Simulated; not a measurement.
Born–Oppenheimer molecular dynamics of a periodic cell of 29 atoms, HfMg12Cl4O12 (surface MgO(111), adsorbate HfCl4). It goes on from the last frame of an earlier run, with new velocities.

Computed with DFT PBEsol, scalar-relativistic, plane waves, PAW. Settings: accuracy low, PAW set soft_1, cutoff 420 eV, k mesh 2x2x1, fermi-dirac smearing 0.05 eV, no spin polarisation.

```yaml
ensemble: NVT, Langevin thermostat
time_step: 1 fs
steps_asked: 230
set_temperature: 600 K
friction: 0.05 /fs
atoms_held: 1 to 8
seed: 489690
```

First frame:

```xyz
29
Lattice="5.9765 0.0000 0.0000 2.9882 5.1758 0.0000 0.0000 0.0000 20.0997" Properties=species:S:1:pos:R:3
Mg 0.000 0.000 1.000
O 4.482 4.313 2.220
Mg 1.494 2.588 1.000
O 2.988 1.725 2.220
Mg 2.988 0.000 1.000
O 7.471 4.313 2.220
Mg 4.482 2.588 1.000
O 5.976 1.725 2.220
Mg 6.009 3.496 3.579
O 1.578 2.562 4.736
Mg 4.501 0.878 3.552
O 0.044 -0.087 4.731
Mg 3.049 3.424 3.659
O 4.575 2.486 4.760
Mg 1.556 0.783 3.592
O 3.001 -0.031 4.746
Mg 3.104 1.561 6.169
O 4.646 0.780 7.248
Mg 4.658 4.159 6.191
O 6.297 3.503 6.992
Mg 6.070 1.620 6.157
O 1.697 0.672 7.122
Mg 7.610 4.285 6.068
O 3.182 3.323 7.095
Hf 4.993 0.732 9.224
Cl 6.160 -1.432 8.739
Cl 6.329 2.513 10.001
Cl 3.162 0.986 10.689
Cl 5.823 -0.584 11.218
```

Question: What does the run give?

Answer: The run went to its last step.

- steps done: 230
- time covered: 230 fs
- mean temperature over the second half: 591 K
- spread of the potential energy over the second half: 8.9 meV per atom
- mean potential energy of the second half above the start: 14.5 meV per atom

A run of 0.23 ps of so small a system gives no equilibrium averages. Limits of this set-up: coarse k mesh, slab without dipole correction, no dispersion correction for a molecule that may bind weakly, PAW files made for another functional, low accuracy level.

Question: What happens to the structure?

Answer: Mean squared displacements from the first frame to the last: Mg 0.02 Å², O 0.02 Å², Hf 0.01 Å², Cl 0.07 Å². This is one draw of velocities; another would differ in detail.

Question: How do temperature and energy run in time?

Answer: 
```
time (fs)  T (K)  potential energy less start (eV)
        0    600                             0.000
       19    530                             0.082
       38    521                             0.333
       57    477                             0.518
       76    652                             0.744
       95    530                             0.882
      114    656                             0.484
      133    449                             0.347
      152    626                             0.186
      171    720                             0.492
      190    514                             0.861
      209    719                             0.216
      228    456                             0.081
```

Time of the run: 30 min on 2 threads of Intel(R) Xeon(R) Platinum 8488C (Sapphire Rapids), with other jobs on the host, peak memory 1.7 GiB.
